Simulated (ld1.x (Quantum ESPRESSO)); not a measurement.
# Probing ld1.x with odd inputs (I, PAW)

A potential is built and tested first. Its input is then changed in one place at a time, on purpose and often against sense, to learn how the program reacts.

Method: ld1.x (Quantum ESPRESSO) 7.5, LDA (PZ), scalar-relativistic.

10 further runs of the same task are left out: 7 that didn't finish, 3 set aside as unsound or not needed.

## Step 1: The design

Typed settings, in words:

```json
{"element": "iodine (I, Z = 53)", "type": "PAW", "frozen core": "[Kr] 4d10", "valence charge": "7", "reference configuration": "5s1.5 5p5.5", "partial waves": "5s (bound): rcut 1.55, rcutus 2.00 bohr; 5s channel at -1 Ry: rcut 1.55, rcutus 2.00 bohr; 5p (bound): rcut 1.75, rcutus 2.30 bohr; 5p channel at 4.85 Ry: rcut 1.75, rcutus 2.30 bohr", "local potential": "all-electron potential smoothed inside 2.00 bohr (lloc = -2)", "core correction": "Bessel-smoothed model core, default radius (core density twice the valence density)", "augmentation charge": "PSQ, inside the norm-conserving radii"}
```

An earlier all-electron run gives the scale for the radii.

All-electron outer shells of the reference configuration (LDA (PZ), scalar-relativistic, ld1.x):

```csv
shell,level (eV),outermost node (bohr),outermost maximum (bohr)
4p,-128.01,0.37,0.72
4d,-50.98,0.35,0.78
5s,-18.02,0.88,1.70
5p,-7.51,0.96,2.00
```

## Step 2: The input that generates

I.in

```
 &input
   title='I', zed=53., rel=1, dft='PZ', iswitch=3,
   config='[Kr] 4d10 5s1.5 5p5.5',
   nld=2, rlderiv=2.50, eminld=-3.0, emaxld=5.0, deld=0.02
 /
 &inputp
   pseudotype=3, lpaw=.true., tm=.true., lloc=-2, rcloc=2.00,
   nlcc=.true., new_core_ps=.true.,
   which_augfun='PSQ', rmatch_augfun_nc=.true.,
   file_pseudopw='I.UPF', file_wfcaegen='ae.wfc', file_wfcncgen='nc.wfc', file_beta='beta', file_chi='chi', file_wfcusgen='us.wfc'
 /
4
5S  1  0   1.50   0.00  1.55  2.00  0.0
5S  1  0   0.00  -1.00  1.55  2.00  0.0
5P  2  1   5.50   0.00  1.75  2.30  0.0
5P  2  1   0.00   4.85  1.75  2.30  0.0
 &test
   configts(1)='5s1.5 5p5.5'
 /
```

Started as:

```console
$ ld1.x < I.in > I.out
```

What the program wrote to I.out (without the banner and most projector matrices):

```text
     Program LD1 v.7.5
     --------------------------- All-electron run ----------------------------

     I
     scalar relativistic calculation

     atomic number is 53.00
     dft =PZ   lsd =0 sic =0 latt =0  beta=0.20 tr2=1.0E-14
     Exchange-correlation= PZ
                           (   1   1   0   0   0   0   0)
     mesh =1247 r(mesh) =  99.95380 a.u. xmin = -7.00 dx = 0.01250
     1 Ry =  13.60569312 eV, c = 137.03599908

     n l     nl                  e(Ry)          e(Ha)          e(eV)
     1 0     1S 1( 2.00)     -2421.7112     -1210.8556    -32949.0593
     2 0     2S 1( 2.00)      -374.2786      -187.1393     -5092.3202
     2 1     2P 1( 6.00)      -336.1223      -168.0611     -4573.1768
     3 0     3S 1( 2.00)       -75.5465       -37.7732     -1027.8622
     3 1     3P 1( 6.00)       -63.1807       -31.5904      -859.6175
     4 0     4S 1( 2.00)       -13.2917        -6.6459      -180.8429
     4 1     4P 1( 6.00)        -9.4088        -4.7044      -128.0136
     3 2     3D 1(10.00)       -44.6081       -22.3041      -606.9242
     4 2     4D 1(10.00)        -3.7473        -1.8736       -50.9841
     5 0     5S 1( 1.50)        -1.3247        -0.6623       -18.0232
     5 1     5P 1( 5.50)        -0.5520        -0.2760        -7.5105

     final scf error:  8.3E-15 reached in  34 iterations

     Etot =  -14220.840022 Ry,   -7110.420011 Ha, -193484.385290 eV

     Ekin =   14923.486252 Ry,    7461.743126 Ha,  203044.374263 eV
     Encl =  -34418.685575 Ry,  -17209.342788 Ha, -468290.073636 eV
     Eh   =    5624.663439 Ry,    2812.331720 Ha,   76527.444673 eV
     Exc  =    -350.304137 Ry,    -175.152069 Ha,   -4766.130591 eV

     normalization and overlap integrals

     s(1S/1S) =  1.000000  <r> =   0.0272  <r2> =    0.0010  r(max) =   0.0175
     s(2S/2S) =  1.000000  <r> =   0.1173  <r2> =    0.0162  r(max) =   0.0995
     s(2P/2P) =  1.000000  <r> =   0.1025  <r2> =    0.0128  r(max) =   0.0794
     s(3S/3S) =  1.000000  <r> =   0.3146  <r2> =    0.1131  r(max) =   0.2843
     s(3P/3P) =  1.000000  <r> =   0.3125  <r2> =    0.1133  r(max) =   0.2807
     s(4S/4S) =  1.000000  <r> =   0.7400  <r2> =    0.6191  r(max) =   0.6820
     s(4P/4P) =  1.000000  <r> =   0.7922  <r2> =    0.7156  r(max) =   0.7169
     s(3D/3D) =  1.000000  <r> =   0.2888  <r2> =    0.0987  r(max) =   0.2327
     s(4D/4D) =  1.000000  <r> =   0.9216  <r2> =    0.9955  r(max) =   0.7825
     s(5S/5S) =  1.000000  <r> =   1.9494  <r2> =    4.3115  r(max) =   1.6984
     s(5P/5P) =  1.000000  <r> =   2.4490  <r2> =    6.9364  r(max) =   1.9981

     ------------------------ End of All-electron run ------------------------

     --------------------- Generating PAW atomic setup --------------------

      Generating local potential from pseudized AE potential:
      Matching radius rcloc =   2.0000
      Enforcing V''(0)=0 (lloc=-2)

      Local pseudo, rcloc= 2.023 Estimated cut-off energy=     7.79 Ry

      Computing core charge for nlcc:

       r > 1.41 : true rho core
      Core charge pseudized with two Bessel functions
      Integrated core pseudo-charge :  17.13
      Wfc-us  5S rcutus= 2.023  Estimated cut-off energy=    11.69 Ry
      Wfc-us  5S rcutus= 2.023  Estimated cut-off energy=    12.33 Ry
      Wfc-us  5P rcutus= 2.293  Estimated cut-off energy=    14.65 Ry
      Wfc-us  5P rcutus= 2.293  Estimated cut-off energy=    30.27 Ry

     Required augmentation: PSQ   radius:    2.300000

     Q pseudized with Bessel functions
     Expected ecutrho=     111.2047 due to l1=  1   l2=  1

     Estimated PAW energy = -366.740825 Ryd

     The PAW screened D coefficients
     2.12023     1.42280     0.00000     0.00000
     1.42280     0.95516     0.00000     0.00000
     0.00000     0.00000     0.62360     0.46505
     0.00000     0.00000     0.46505     0.67229

     The PAW descreened D coefficients (US)
     0.53470     0.34886     0.00000     0.00000
     0.34886     0.22770     0.00000     0.00000
     0.00000     0.00000     0.17274     0.09735
     0.00000     0.00000     0.09735     0.32427

     ------------------- End of pseudopotential generation -------------------

     [... the all-electron block is printed once more ...]


     Computing logarithmic derivative in   2.48675
     Computing logarithmic derivative in   2.48675
     Computing the partial wave expansion
     R is outside the sphere for l=    0 j= 0.00
     R is outside the sphere for l=    0 j= 0.00
     R is outside the sphere for l=    1 j= 0.00
     R is outside the sphere for l=    1 j= 0.00

     ---------------------- Testing the pseudopotential ----------------------

     I
     scalar relativistic calculation

     atomic number is 53.00   valence charge is  7.00
     dft = SLA  PZ   NOGX NOGC   lsd =0 sic =0 latt =0  beta=0.20 tr2=1.0E-14
     mesh =1247 r(mesh) =  99.95380 xmin = -7.00 dx = 0.01250

     n l     nl             e AE (Ry)        e PS (Ry)    De AE-PS (Ry)
     1 0     5S   1( 1.50)       -1.32468       -1.32468        0.00000
     2 1     5P   1( 5.50)       -0.55201       -0.55202        0.00000

     eps = 2.9E-15  iter =  3

     Etot =  -14220.840022 Ry,   -7110.420011 Ha, -193484.385290 eV
     Etotps =  -366.740840 Ry,    -183.370420 Ha,   -4989.763329 eV

     Ekin =      45.141030 Ry,      22.570515 Ha,     614.175004 eV
     Encl =     -80.511435 Ry,     -40.255717 Ha,   -1095.413873 eV
     Ehrt =      18.933698 Ry,       9.466849 Ha,     257.606080 eV
     Ecxc =    -350.304134 Ry,    -175.152067 Ha,   -4766.130540 eV
     (Ecc =     -34.902135 Ry,     -17.451068 Ha,    -474.867742 eV)

     ---------------------- End of pseudopotential test ----------------------
```

Wall time 5 s (1 thread, shared host). This counts the later configuration tests of the new file too.

Partial waves on a coarse radial grid (AE all-electron, PS pseudo):

```
r (bohr)    5p AE   5p PS    5s AE   5s PS
   0.115  -0.0160  0.0084  -0.0917  0.1102
   0.230   0.2206  0.0332   0.2833  0.2183
   0.345   0.0396  0.0730   0.0448  0.3223
   0.460  -0.2102  0.1255  -0.2945  0.4204
   0.575  -0.3339  0.1879  -0.4278  0.5109
   0.690  -0.3177  0.2569  -0.3524  0.5923
   0.805  -0.2086  0.3291  -0.1568  0.6638
   0.920  -0.0557  0.4011   0.0782  0.7244
   1.035   0.1066  0.4698   0.3023  0.7738
   1.150   0.2582  0.5326   0.4905  0.8118
   1.265   0.3891  0.5875   0.6344  0.8385
   1.380   0.4959  0.6332   0.7349  0.8544
   1.495   0.5785  0.6692   0.7968  0.8598
   1.610   0.6390  0.6954   0.8267  0.8553
   1.725   0.6800  0.7123   0.8314  0.8416
   1.840   0.7044  0.7210   0.8170  0.8192
   1.955   0.7153  0.7223   0.7887  0.7888
   2.070   0.7152  0.7172   0.7508  0.7508
   2.185   0.7064  0.7066   0.7068  0.7068
   2.300   0.6908  0.6908   0.6594  0.6594
   2.415   0.6703  0.6703   0.6105  0.6105
   2.530   0.6460  0.6460   0.5618  0.5618
   2.645   0.6192  0.6192   0.5142  0.5142
   2.760   0.5907  0.5907   0.4686  0.4686
   2.875   0.5613  0.5613   0.4254  0.4254
   2.990   0.5315  0.5315   0.3849  0.3849
```

## Step 3: Transferability test

I.test.in

```
 &input
   title='I', zed=53., rel=1, dft='PZ', iswitch=2,
   config='[Kr] 4d10 5s1.5 5p5.5'
 /
 &test
   file_pseudo='I.UPF', nconf=10,
   configts(1)='5s1.5 5p5.5',
   configts(2)='5s2 5p5',
   configts(3)='5s2 5p4',
   configts(4)='5s2 5p3',
   configts(5)='5s2 5p4.5',
   configts(6)='5s2 5p5.3',
   configts(7)='5s2 5p2',
   configts(8)='5s1 5p6',
   configts(9)='5s1.5 5p5.5', lsdts(9)=1,
   configts(10)='5s2 5p5', lsdts(10)=1
 /
```

Started as:

```console
$ ld1.x < I.test.in > I.test.out
```

I.test.out, the pseudopotential blocks:

```text
     ---------------------- Testing the pseudopotential ----------------------

     I
     scalar relativistic calculation

     atomic number is 53.00   valence charge is  7.00
     dft =SLA  PZ   NOGX NOGC   lsd =0 sic =0 latt =0  beta=0.20 tr2=1.0E-14
     mesh =1247 r(mesh) =  99.95380 xmin = -7.00 dx = 0.01250

     n l     nl             e AE (Ry)        e PS (Ry)    De AE-PS (Ry)
     1 0     5S   1( 1.50)       -1.32468       -1.32468        0.00000
     2 1     5P   1( 5.50)       -0.55201       -0.55202        0.00000

     eps = 2.9E-15  iter =  3

     Etot =  -14220.840022 Ry,   -7110.420011 Ha, -193484.385289 eV
     Etotps =  -366.740840 Ry,    -183.370420 Ha,   -4989.763329 eV

     Ekin =      45.141030 Ry,      22.570515 Ha,     614.175004 eV
     Encl =     -80.511435 Ry,     -40.255717 Ha,   -1095.413873 eV
     Ehrt =      18.933698 Ry,       9.466849 Ha,     257.606080 eV
     Ecxc =    -350.304134 Ry,    -175.152067 Ha,   -4766.130540 eV
     (Ecc =     -34.902135 Ry,     -17.451068 Ha,    -474.867742 eV)

     ---------------------- End of pseudopotential test ----------------------

     ---------------------- Testing the pseudopotential ----------------------

     I
     [...]
     n l     nl             e AE (Ry)        e PS (Ry)    De AE-PS (Ry)
     1 0     5S   1( 2.00)       -1.29757       -1.29702       -0.00055
     2 1     5P   1( 5.00)       -0.53245       -0.53227       -0.00018

     eps = 7.4E-15  iter =  6

     Etot =  -14221.224453 Ry,   -7110.612226 Ha, -193489.615738 eV
     Etotps =  -367.125203 Ry,    -183.562602 Ha,   -4994.992856 eV
     dEtot_ae =      -0.384431 Ry
     dEtot_ps =      -0.384363 Ry,   Delta E=      -0.000068 Ry

     [...]
     ---------------------- End of pseudopotential test ----------------------

     ---------------------- Testing the pseudopotential ----------------------

     I
     [...]
     n l     nl             e AE (Ry)        e PS (Ry)    De AE-PS (Ry)
     1 0     5S   1( 2.00)       -1.94937       -1.94982        0.00044
     2 1     5P   1( 4.00)       -1.14227       -1.14250        0.00024

     eps = 3.0E-15  iter = 12

     Etot =  -14220.393569 Ry,   -7110.196785 Ha, -193478.310992 eV
     Etotps =  -366.294131 Ry,    -183.147065 Ha,   -4983.685535 eV
     dEtot_ae =       0.446453 Ry
     dEtot_ps =       0.446710 Ry,   Delta E=      -0.000257 Ry

     [...]
     ---------------------- End of pseudopotential test ----------------------

     ---------------------- Testing the pseudopotential ----------------------

     I
     [...]
     n l     nl             e AE (Ry)        e PS (Ry)    De AE-PS (Ry)
     1 0     5S   1( 2.00)       -2.66966       -2.67303        0.00337
     2 1     5P   1( 3.00)       -1.81753       -1.81966        0.00213

     eps = 1.6E-16  iter = 10

     Etot =  -14218.918879 Ry,   -7109.459439 Ha, -193458.246803 eV
     Etotps =  -364.818010 Ry,    -182.409005 Ha,   -4963.601894 eV
     dEtot_ae =       1.921143 Ry
     dEtot_ps =       1.922830 Ry,   Delta E=      -0.001687 Ry

     [...]
     ---------------------- End of pseudopotential test ----------------------

     ---------------------- Testing the pseudopotential ----------------------

     I
     [...]
     n l     nl             e AE (Ry)        e PS (Ry)    De AE-PS (Ry)
     1 0     5S   1( 2.00)       -1.61362       -1.61339       -0.00023
     2 1     5P   1( 4.50)       -0.82802       -0.82793       -0.00010

     eps = 7.2E-15  iter = 14

     Etot =  -14220.885280 Ry,   -7110.442640 Ha, -193485.001058 eV
     Etotps =  -366.786005 Ry,    -183.393003 Ha,   -4990.377828 eV
     dEtot_ae =      -0.045258 Ry
     dEtot_ps =      -0.045165 Ry,   Delta E=      -0.000093 Ry

     [...]
     ---------------------- End of pseudopotential test ----------------------

     ---------------------- Testing the pseudopotential ----------------------

     I
     [...]
     n l     nl             e AE (Ry)        e PS (Ry)    De AE-PS (Ry)
     1 0     5S   1( 2.00)       -1.11906       -1.11844       -0.00062
     2 1     5P   1( 5.30)       -0.36555       -0.36539       -0.00016

     eps = 6.4E-15  iter = 10

     Etot =  -14221.358906 Ry,   -7110.679453 Ha, -193491.445066 eV
     Etotps =  -367.259634 Ry,    -183.629817 Ha,   -4996.821877 eV
     dEtot_ae =      -0.518884 Ry
     dEtot_ps =      -0.518794 Ry,   Delta E=      -0.000090 Ry

     [...]
     ---------------------- End of pseudopotential test ----------------------

     ---------------------- Testing the pseudopotential ----------------------

     I
     [...]
     n l     nl             e AE (Ry)        e PS (Ry)    De AE-PS (Ry)
     1 0     5S   1( 2.00)       -3.44369       -3.45308        0.00939  !
     2 1     5P   1( 2.00)       -2.54467       -2.55133        0.00665  !

     eps = 5.1E-15  iter = 10

     Etot =  -14216.742283 Ry,   -7108.371142 Ha, -193428.632713 eV
     Etotps =  -362.636692 Ry,    -181.318346 Ha,   -4933.923549 eV
     dEtot_ae =       4.097739 Ry
     dEtot_ps =       4.104148 Ry,   Delta E=      -0.006409 Ry

     [...]
     ---------------------- End of pseudopotential test ----------------------

     ---------------------- Testing the pseudopotential ----------------------

     I
     [...]
     n l     nl             e AE (Ry)        e PS (Ry)    De AE-PS (Ry)
     1 0     5S   1( 1.00)       -1.35105       -1.35163        0.00058
     2 1     5P   1( 6.00)       -0.57105       -0.57125        0.00020

     eps = 1.6E-15  iter =  6

     Etot =  -14220.451862 Ry,   -7110.225931 Ha, -193479.104107 eV
     Etotps =  -366.352569 Ry,    -183.176285 Ha,   -4984.480633 eV
     dEtot_ae =       0.388160 Ry
     dEtot_ps =       0.388271 Ry,   Delta E=      -0.000111 Ry

     [...]
     ---------------------- End of pseudopotential test ----------------------

     ---------------------- Testing the pseudopotential ----------------------

     I
     [...]
     n l     nl             e AE (Ry)        e PS (Ry)    De AE-PS (Ry)
     1 0     5S   1( 1.00)       -1.34476       -1.34456       -0.00019
     2 1     5P   1( 3.00)       -0.56937       -0.56924       -0.00013
     1 0     5S   2( 0.50)       -1.30232       -1.30259        0.00027
     2 1     5P   2( 2.50)       -0.53283       -0.53299        0.00016

     eps = 2.6E-15  iter =  6

     Etot =  -14220.849877 Ry,   -7110.424938 Ha, -193484.519374 eV
     Etotps =  -366.750606 Ry,    -183.375303 Ha,   -4989.896197 eV
     dEtot_ae =      -0.009855 Ry
     dEtot_ps =      -0.009766 Ry,   Delta E=      -0.000089 Ry

     [...]
     ---------------------- End of pseudopotential test ----------------------

     ---------------------- Testing the pseudopotential ----------------------

     I
     [...]
     n l     nl             e AE (Ry)        e PS (Ry)    De AE-PS (Ry)
     1 0     5S   1( 1.00)       -1.31453       -1.31385       -0.00068
     2 1     5P   1( 3.00)       -0.54892       -0.54865       -0.00027
     1 0     5S   2( 1.00)       -1.27775       -1.27738       -0.00037
     2 1     5P   2( 2.00)       -0.51338       -0.51332       -0.00007

     eps = 8.2E-15  iter =  6

     Etot =  -14221.233322 Ry,   -7110.616661 Ha, -193489.736410 eV
     Etotps =  -367.134026 Ry,    -183.567013 Ha,   -4995.112893 eV
     dEtot_ae =      -0.393300 Ry
     dEtot_ps =      -0.393186 Ry,   Delta E=      -0.000114 Ry

     [...]
     ---------------------- End of pseudopotential test ----------------------
```

Energies count from the reference configuration 5s1.5 5p5.5; the error is all-electron less pseudo. Spin-polarised rows fill open shells by Hund's rule and count from the unpolarised reference. The frozen-core shift comes from a second all-electron run, not shown, with the core orbitals held at their reference shape; it is that run's ΔE less the relaxed one.

| valence configuration | charge | ΔE all-electron (eV) | error AE − PS (meV) | frozen-core shift (meV) |
| --- | --- | --- | --- | --- |
| 5s2 5p5 | 0 | -5.230 | -0.9 | +1.5 |
| 5s2 5p4 | +1 | 6.074 | -3.5 | +3.4 |
| 5s2 5p3 | +2 | 26.138 | -23 | +24 |
| 5s2 5p4.5 | +0.5 | -0.616 | -1.3 | +1.4 |
| 5s2 5p5.3 | -0.3 | -7.060 | -1.2 | +2.1 |
| 5s2 5p2 | +3 | 55.753 | -87 | +93 |
| 5s1 5p6 | 0 | 5.281 | -1.5 | +1.4 |
| 5s1.5 5p5.5 (spin-polarised) | 0 | -0.134 | -1.2 | +1.3 |
| 5s2 5p5 (spin-polarised) | 0 | -5.351 | -1.6 | +2.2 |

(Continued in part 2 of 2.)
